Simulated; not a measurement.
# Hf on several prototypes: ranking of structure types by relaxed energy, by script

Wanted for Hf on several prototypes: a ranking of structure types by relaxed energy.

Computed with the Python package of the program. Level of theory: DFT LDA, plane waves, PAW.

**1. The structure**

Hf P6_3/mmc: It takes space group P6_3/mmc (No. 194, hexagonal). The conventional cell has a = 3.160 Å, b = 3.160 Å, c = 5.160 Å, α = 90.00°, β = 90.00°, γ = 120.00°. Around Hf (site symmetry -6m2) lie 12 Hf at 3.16 Å.

Hf Fm-3m: It takes space group Fm-3m (No. 225, cubic). The conventional cell has a = 4.470 Å, b = 4.470 Å, c = 4.470 Å, α = 90.00°, β = 90.00°, γ = 90.00°. Around Hf (site symmetry m-3m) lie 12 Hf at 3.16 Å.

Hf Im-3m: The structure is cubic, space group Im-3m (No. 229). Conventional cell: a = 3.550 Å, b = 3.550 Å, c = 3.550 Å, α = 90.00°, β = 90.00°, γ = 90.00°. Hf (site symmetry m-3m) is surrounded by 8 Hf at 3.07 Å.

Hf Pm-3m: It takes space group Pm-3m (No. 221, cubic). The conventional cell has a = 2.910 Å, b = 2.910 Å, c = 2.910 Å, α = 90.00°, β = 90.00°, γ = 90.00°. Hf (site symmetry m-3m) is surrounded by 6 Hf at 2.91 Å.

Hf Fd-3m: Symmetry: Fd-3m, No. 227, cubic system. The conventional cell has a = 6.150 Å, b = 6.150 Å, c = 6.150 Å, α = 90.00°, β = 90.00°, γ = 90.00°. Hf (site symmetry -43m) has 4 Hf at 2.66 Å as nearest neighbours.

The script holds or builds the structure itself.

**2. The code**

Contents of prototypes_hf.py:

```python
"""Relaxed energies of Hf in several structure types."""

import logging
import sys
import warnings

import dft as az
import numpy as np
import spglib

logging.basicConfig(stream=sys.stdout, format="[%(levelname)s] %(message)s")
logger = logging.getLogger("dft_job")
logger.setLevel(logging.INFO)

SETTINGS = {
    "functional": "LDA",
    "cutoff_ev": 500,
    "kspacing": 0.15,
    "filling": "fermi_dirac",
    "sigma": 0.1,
}


def hcp(first, a):
    return (
        az.Lattice.from_parameters(a, a, 1.633 * a, alpha=90, beta=90, gamma=120)
        .space_group(194)
        .atom(first, [1 / 3, 2 / 3, 0.25])
    )


def fcc(A, a):
    return (
        az.Lattice.fcc(a)
        .space_group(225)
        .atom(A, [0, 0, 0])
        .primitive()
    )


def bcc(first, a):
    return (
        az.Lattice.bcc(a)
        .space_group(229)
        .atom(first, [0, 0, 0])
        .primitive()
    )


def sc(first, a):
    return (
        az.Lattice.cubic(a)
        .space_group(221)
        .atom(first, [0, 0, 0])
    )


def diamond(a_site, a):
    return az.Crystal.diamond(a_site, a=a)


def compute(name, crystal):
    calc = (
        crystal.calculation()
        .functional(SETTINGS["functional"])
        .basis(SETTINGS["cutoff_ev"])
        .kpoints(spacing=SETTINGS["kspacing"])
        .occupations(SETTINGS["filling"], width=SETTINGS["sigma"])
        .stress()
        .band_table()
    )
    calc = calc.relax(force_tolerance=0.03, cell=True)
    return calc.run()


def volume_per_atom(outcome):
    return abs(np.linalg.det(outcome.lattice.cell_ang)) / len(outcome.lattice.sites)


def space_group(outcome):
    sites = outcome.report["lattice"]["sites"]
    kinds = sorted({site["symbol"] for site in sites})
    cell = (outcome.lattice.cell_ang, [site["position_frac"] for site in sites], [kinds.index(site["symbol"]) for site in sites])
    return spglib.get_spacegroup(cell, symprec=0.01)


def pressure_gpa(outcome):
    return float(np.trace(outcome.report["stress_gpa"]) / 3)


def main() -> None:
    # a is a first guess in angstrom
    warnings.simplefilter("ignore")

    phases = {}
    phases["hcp"] = hcp("Hf", 3.16)
    phases["fcc"] = fcc("Hf", 4.47)
    phases["bcc"] = bcc("Hf", 3.55)
    phases["sc"] = sc("Hf", 2.91)
    phases["diamond"] = diamond("Hf", 6.15)

    done = {}
    for name, crystal in phases.items():
        done[name] = compute(name, crystal)
        logger.info(f"{name}: {done[name].report['energy_sigma0_ev']:.4f} eV, {len(done[name].lattice.sites)} atoms")

    energy = {name: o.report["energy_sigma0_ev"] / len(o.lattice.sites) for name, o in done.items()}
    lowest = min(energy.values())
    rows = [(name, len(o.lattice.sites), 1000 * (energy[name] - lowest), volume_per_atom(o), space_group(o), pressure_gpa(o)) for name, o in done.items()]
    rows.sort(key=lambda row: row[2])
    logger.info("| phase | atoms | dE (meV/atom) | V (A^3/atom) | space group | P (GPa) |")
    logger.info("| --- | --- | --- | --- | --- | --- |")
    for row in rows:
        logger.info(f"| {row[0]} | {row[1]:d} | {row[2]:.1f} | {row[3]:.3f} | {row[4]} | {row[5]:.2f} |")
    print("lowest in energy:", rows[0][0])


if __name__ == "__main__":
    main()
```

**3. The calls as engine input**

The engine receives this input (first run):

```yaml
crystal:
  lattice:
    a: 3.16
    b: 3.16
    c: 5.16028
    alpha: 90.0
    beta: 90.0
    gamma: 120.0
  space_group: 194
  atoms:
    - { symbol: Hf, position: [0.3333333333333333, 0.6666666666666666, 0.25] }
basis:
  ecutwfc: 500.0
kpoints:
  mp_grid:
    kspacing: 0.15
hamiltonian:
  xc: lda
scf:
  occupations:
    method: fermi_dirac
    width: 0.1
relax:
  f_tol: 0.03
  cell: {}
output:
  stress: true
  eigenvalues: true
```

**4. Running it**

The run is started by

```sh
$ python prototypes_hf.py
```

Log:

```text
[INFO] hcp: -30953.7174 eV, 2 atoms
[INFO] fcc: -15476.7944 eV, 1 atoms
[INFO] bcc: -15476.7121 eV, 1 atoms
[INFO] sc: -15475.8211 eV, 1 atoms
[INFO] diamond: -30948.2417 eV, 2 atoms
[INFO] | phase | atoms | dE (meV/atom) | V (A^3/atom) | space group | P (GPa) |
[INFO] | --- | --- | --- | --- | --- | --- |
[INFO] | hcp | 2 | 0.0 | 20.826 | P6_3/mmc (194) | 0.01 |
[INFO] | fcc | 1 | 64.3 | 20.768 | Fm-3m (225) | -0.00 |
[INFO] | bcc | 1 | 146.6 | 20.453 | Im-3m (229) | 0.00 |
[INFO] | sc | 1 | 1037.6 | 22.515 | Pm-3m (221) | -0.00 |
[INFO] | diamond | 2 | 2737.9 | 30.217 | Fd-3m (227) | 0.01 |
lowest in energy: hcp
```

Wall time 2.5 min (1 thread of Arm Neoverse V2, shared host); peak memory 0.56 GiB.

**5. Run by run**

From the records of these 5 runs:

```
run        system  space group at the end  energy from run 1 (meV/atom)  final volume (Å³/atom)  pressure (GPa)  SCF cycles in all  CPU time (s)
  1  Hf (2 atoms)                P6_3/mmc                          0.00                   20.83            0.01                 31            55
  2   Hf (1 atom)                   Fm-3m                         64.30                   20.77            0.00                 30            18
  3   Hf (1 atom)                   Im-3m                        146.63                   20.45            0.00                 37            23
  4   Hf (1 atom)                   Pm-3m                       1037.61                   22.51            0.00                 35            19
  5  Hf (2 atoms)                   Fd-3m                       2737.86                   30.22            0.01                 22            31
```

Energies are extrapolated to zero smearing width, as in the script. 

**6. Path of the relaxation of run 3**

Relaxation path:

```
step  E - E(step 1) (eV/cell)  largest force component (eV/Å)  pressure (GPa)  volume (Å³)
   1                   0.0000                          0.0000           -8.62        22.37
   2                  -0.0269                          0.0000            7.64        19.22
   3                  -0.0547                          0.0000           -0.69        20.58
   4                  -0.0549                          0.0000           -0.05        20.46
   5                  -0.0548                          0.0000           -0.05        20.46
   6                  -0.0549                          0.0000            0.00        20.45
   7                  -0.0548                          0.0000            0.00        20.45
```

Step 1 is the start. Steps 5, 7 each repeat the geometry before them on a plane-wave basis chosen anew, so the energy can jump there without any move.

Lengths and angles in the start's conventional setting:

|  | before | after | change |
| --- | --- | --- | --- |
| a (Å) | 3.550 | 3.446 | -2.9 % |
| b (Å) | 3.550 | 3.446 | -2.9 % |
| c (Å) | 3.550 | 3.446 | -2.9 % |
| volume (Å³/atom) | 22.37 | 20.45 | -8.6 % |
| shortest distance (Å) | 3.074 | 2.984 | -2.9 % |
| space group (0.01 Å) | Im-3m | Im-3m | same |

Forces and stress were held to the start's 48 operations: a distortion of lower symmetry was not tested.

**7. Path of the relaxation of run 4**

Relaxation path:

```csv
step,E - E(step 1) (eV/cell),largest force component (eV/Å),pressure (GPa),volume (Å³)
1,0.0000,0.0000,-6.46,24.64
2,-0.0243,0.0000,5.60,21.21
3,-0.0456,0.0000,-0.59,22.68
4,-0.0459,0.0000,-0.05,22.53
5,-0.0458,0.0000,-0.05,22.53
6,-0.0458,0.0000,0.00,22.51
7,-0.0458,0.0000,0.00,22.51
```

Step 1 is the start. Steps 5, 7 each repeat the geometry before them on a plane-wave basis chosen anew, so the energy can jump there without any move.

|  | before | after | change |
| --- | --- | --- | --- |
| a (Å) | 2.910 | 2.824 | -3.0 % |
| b (Å) | 2.910 | 2.824 | -3.0 % |
| c (Å) | 2.910 | 2.824 | -3.0 % |
| volume (Å³/atom) | 24.64 | 22.51 | -8.6 % |
| shortest distance (Å) | 2.910 | 2.824 | -3.0 % |
| space group (0.01 Å) | Pm-3m | Pm-3m | same |

Forces and stress were held to the start's 48 operations: a distortion of lower symmetry was not tested.

**8. Outcome**

| quantity | value |
| --- | --- |
| runs compared | 5 |
| lowest | run 1 (P6_3/mmc) |
| next above it by | 64.3 meV/atom |

**Reading.** By space group at the end of each run: P6_3/mmc (+0 meV an atom, 20.8 Å³), Fm-3m (+64 meV an atom, 20.8 Å³), Im-3m (+147 meV an atom, 20.5 Å³), Pm-3m (+1038 meV an atom, 22.5 Å³) and Fd-3m (+2738 meV an atom, 30.2 Å³). In run 3, the volume shrank by 8.6 % over 4 moves, and the space group stayed Im-3m. In run 4, over 4 moves the cell shrank by 8.6 % in volume, and the space group stayed Pm-3m. Reading the output:
- Pressure is positive in compression.
- Spin-orbit coupling, which matters for elements this heavy, is left out.
- The cells are built on prototypes, so they need not be phases found in nature. Rows bear the name of their start, and a relaxation keeps or raises the symmetry. Differences under 10 to 15 meV an atom lie within the error of mesh and functional.
